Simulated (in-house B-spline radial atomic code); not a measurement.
# Sm⁶⁰⁺: other nuclei and constants

Aim: how the energy and levels of Sm⁶⁰⁺ answer to the nuclear charge and the speed of light.

The numbers are computed with in-house B-spline radial atomic code version 1 (Dirac-Hartree-Fock, average of configuration, Fermi nucleus, basis-set limit), except any that are marked as measured or tabulated.

**1. What is computed**

| Quantity | Value |
| --- | --- |
| element | samarium (Z = 62) |
| charge | +60 |
| electrons | 2 |
| configuration | 1s2 |
| Hamiltonian | Dirac-Coulomb |
| nucleus | Fermi, rms radius 5.082 fm |

Input settings:

```ini
Z = 62
electrons = 2.0
configuration = 1s2
hamiltonian = dirac
method = hf
spin_polarised = False
nucleus = fermi
rms_radius = 5.0819
mass_number = 152
atomic_mass = 151.919738646
speed_of_light = 137.035999084
```

The reference is known from an earlier run: -4021.288369 hartree (electron-nucleus part -8567.2295, recoil term 0.01452081) in all. Up to eight levels, counted from the top:

```
orbital  occupation  energy (eV)  <r> (bohr)
  1s1/2           2     -54143.2     0.02260
```

**2. Speed of light × 1.02**

The settings differ from step 1 so:

```diff
@@ -10,2 +10,2 @@
 atomic_mass = 151.919738646
-speed_of_light = 137.035999084
+speed_of_light = 139.77671906568
```

Results of the run (chosen fields of its result record, rounded):

```text
{
  "status": "converged",
  "iterations": 6,
  "energy [hartree]": {"total": -4011.93847252, "kinetic": 4471.61222472, "nuclear": -8525.24314242, "coulomb": 83.3848903776, "exact_exchange": -41.6924451888},
  "orbitals [hartree, bohr; first row names the columns]": [
    ["name", "occ", "eps", "<r>"],
    ["1s1/2", 2.0, -1985.1230137, 0.022675]
  ],
  "sum_r [bohr^k]": {"-1": 137.5122, "1": 0.0453498, "2": 0.001397433},
  "energy_minus_base [hartree]": 9.3498961
}
```

It took 0.03 s on 1 thread, shared host.

energy_minus_base is the energy less that of the reference run.

**3. Speed of light × 0.98**

The settings differ from step 2 so:

```diff
@@ -10,2 +10,2 @@
 atomic_mass = 151.919738646
-speed_of_light = 139.77671906568
+speed_of_light = 134.29527910232
```

Result record:

```text
{
  "status": "converged",
  "iterations": 6,
  "energy [hartree]": {"total": -4031.31460807, "kinetic": 4539.17661829, "nuclear": -8612.49012842, "coulomb": 83.9978041085, "exact_exchange": -41.9989020542},
  "orbitals [hartree, bohr; first row names the columns]": [
    ["name", "occ", "eps", "<r>"],
    ["1s1/2", 2.0, -1994.657853, 0.022527]
  ],
  "sum_r [bohr^k]": {"-1": 138.9202, "1": 0.04505486, "2": 0.001381705},
  "energy_minus_base [hartree]": -10.0262395
}
```

Run time: 0.03 s. Hardware: 1 thread, shared host.

**4. Speed of light × 1.2**

The settings differ from step 3 so:

```diff
@@ -10,2 +10,2 @@
 atomic_mass = 151.919738646
-speed_of_light = 134.29527910232
+speed_of_light = 164.44319890079998
```

Result record:

```text
{
  "status": "converged",
  "iterations": 6,
  "energy [hartree]": {"total": -3950.01566177, "kinetic": 4261.72172021, "nuclear": -8252.46186857, "coulomb": 81.4489731848, "exact_exchange": -40.7244865924},
  "orbitals [hartree, bohr; first row names the columns]": [
    ["name", "occ", "eps", "<r>"],
    ["1s1/2", 2.0, -1954.6455876, 0.023156]
  ],
  "sum_r [bohr^k]": {"-1": 133.1103, "1": 0.04631176, "2": 0.001449334},
  "energy_minus_base [hartree]": 71.2727069
}
```

Wall time 0.03 s (1 thread, shared host).

**5. Speed of light × 100**

The settings differ from step 4 so:

```diff
@@ -10,2 +10,2 @@
 atomic_mass = 151.919738646
-speed_of_light = 164.44319890079998
+speed_of_light = 13703.5999084
```

Result record:

```text
{
  "status": "converged",
  "iterations": 5,
  "energy [hartree]": {"total": -3805.20242276, "kinetic": 3804.88678288, "nuclear": -7648.61551269, "coulomb": 77.0526140987, "exact_exchange": -38.5263070493},
  "orbitals [hartree, bohr; first row names the columns]": [
    ["name", "occ", "eps", "<r>"],
    ["1s1/2", 2.0, -1883.3380579, 0.024342]
  ],
  "sum_r [bohr^k]": {"-1": 123.3676, "1": 0.04868362, "2": 0.00158126},
  "energy_minus_base [hartree]": 216.085946
}
```

Wall time 0.03 s (1 thread, shared host).

**6. Nuclear charge +0.1**

The settings differ from step 5 so:

```diff
@@ -1,2 +1,2 @@
-Z = 62
+Z = 62.1
 electrons = 2.0
@@ -10,2 +10,2 @@
 atomic_mass = 151.919738646
-speed_of_light = 13703.5999084
+speed_of_light = 137.035999084
```

Result record:

```text
{
  "status": "converged",
  "iterations": 6,
  "energy [hartree]": {"total": -4035.12051991, "kinetic": 4521.44697988, "nuclear": -8598.48788525, "coulomb": 83.8407709229, "exact_exchange": -41.9203854614},
  "orbitals [hartree, bohr; first row names the columns]": [
    ["name", "occ", "eps", "<r>"],
    ["1s1/2", 2.0, -1996.6000672, 0.022561]
  ],
  "sum_r [bohr^k]": {"-1": 138.4707, "1": 0.04512198, "2": 0.001384678},
  "energy_minus_base [hartree]": -13.8321513
}
```

Wall time 0.04 s (1 thread, shared host).

**7. Nuclear charge +0.5**

The settings differ from step 6 so:

```diff
@@ -1,2 +1,2 @@
-Z = 62.1
+Z = 62.5
 electrons = 2.0
```

Result record:

```text
{
  "status": "converged",
  "iterations": 6,
  "energy [hartree]": {"total": -4090.73048509, "kinetic": 4591.32654877, "nuclear": -8724.29925303, "coulomb": 84.4844383459, "exact_exchange": -42.2422191729},
  "orbitals [hartree, bohr; first row names the columns]": [
    ["name", "occ", "eps", "<r>"],
    ["1s1/2", 2.0, -2024.244133, 0.022392]
  ],
  "sum_r [bohr^k]": {"-1": 139.5978, "1": 0.04478392, "2": 0.001364385},
  "energy_minus_base [hartree]": -69.4421165
}
```

Wall time 0.03 s (1 thread, shared host).

**8. The shifts**

All values are changes from the reference run; energy changes under 1e-04 eV count as noise.

| change | Δ total energy (eV) | Δ 1s1/2 level (eV) |
| --- | --- | --- |
| speed of light × 1.02 | +254.4 | +125.2 |
| speed of light × 0.98 | -272.8 | -134.3 |
| speed of light × 1.2 | +1939 | +954.5 |
| speed of light × 100 | +5880 | +2895 |
| nuclear charge +0.1 | -376.4 | -187.1 |
| nuclear charge +0.5 | -1890 | -939.3 |

What this shows: The largest shift, +5880 eV, belongs to the run "speed of light × 100". With the speed of light a hundred times larger relativity all but vanishes, so that run measures the relativistic lowering of the energy: 5880 eV. Adding 0.1 to the nuclear charge changes the energy by -13.832 hartree; 0.1 times the Hellmann-Feynman slope (electron-nucleus energy over Z) gives -13.818 hartree to first order.
